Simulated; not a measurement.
# A bilayer of two NiO₂ sheets, the upper one turned by 180 degrees about the normal: two sheets slid over each other

Method: DFT PBE+D3(BJ), scalar-relativistic, plane waves, PAW.

## Step 1: The starting structure

It takes space group C2/m (No. 12, monoclinic). The conventional cell has a = 4.873 Å, b = 2.814 Å, c = 4.761 Å, α = 90.00°, β = 109.74°, γ = 90.00°. Ni (site symmetry 2/m) is surrounded by 6 O at 1.88 Å. O (site symmetry m) has 3 Ni at 1.88 Å as nearest neighbours.

The atoms stand a little off the sites of a more symmetric structure (R-3m at a tolerance of 0.3 Å), so results at this geometry aren't those of that ideal crystal.

Coordinates:

```
CELL_PARAMETERS angstrom
2.43665 -1.40682 -0.00038
2.43665 1.40682 -0.00038
-1.60732 0.00000 4.48146
ATOMIC_POSITIONS crystal
Ni 0.00000 0.00000 0.00000
O 0.73597 0.73597 0.21012
O 0.26403 0.26403 0.78988
```

It is the result of an earlier relaxation at this level (volume 10.24 Å³/atom; gap on the mesh: 0.94 eV).

## Step 3: The grid

Atoms count from 1 in the order of the input.

The upper layer of a bilayer is slid over the lower one; relaxed at each slide: nothing; the origin of the map has O4 above O3; the distance between the facing planes is held at 2.80 Å.

The axes are (1) slide of the upper layer along the first cell vector, from O4 above O3: 6 values from 0.000 to 0.833, periodic; (2) slide of the upper layer along the second cell vector, from O4 above O3: 6 values from 0.000 to 0.833, periodic.

Nothing else is relaxed. Points are written as (first, second).

The two vectors of the plane (Å): (2.811, 0.000, 0.000); (-1.406, 2.434, 0.000).

(The set-up runs are not shown.)

## Step 4: The run at (0/6, 0/6) of the map's two axes

input.yaml reads:

```yaml
crystal:
  lattice:
    - [2.8111734675, 0.0, 0.0]
    - [-1.4055867338, 2.4345350371, 0.0]
    - [0.0, 0.0, 21.2823647969]
  atoms:
    - { symbol: O, position: [0.9966341143, 0.9932682285, 0.2114426683] }
    - { symbol: Ni, position: [0.3299656479, 0.6599312958, 0.2558734075] }
    - { symbol: O, position: [0.6632971815, 0.3265943631, 0.3003041466] }
    - { symbol: O, position: [0.6632971815, 0.3265943631, 0.4318684736] }
    - { symbol: Ni, position: [1.3299656479, 0.6599312958, 0.4762992127] }
    - { symbol: O, position: [0.9966341143, 0.9932682285, 0.5207299519] }
basis:
  ecutwfc: 420
kpoints:
  mp_grid: { grid: [12, 12, 1] }
hamiltonian:
  xc: pbe
  dispersion: d3bj
scf:
  occupations: { method: gaussian, width: 0.05 }
output:
  forces: true
  eigenvalues: true
efield:
  axis: 3
  dipole_correction: true
  ramp_width: 0.04
```

Run with:

```sh
> dft run input.yaml --threads 1 --pin off --max-ram 3072MiB --backend cpu --events-out ev --progress --plain --runs-dir out
```

What time and memory should one allow on 1 thread of Intel Xeon Platinum 8259CL at 2.50GHz (Skylake/Cascade Lake), shared host?

About 14 s, with a peak of 0.51 GiB.
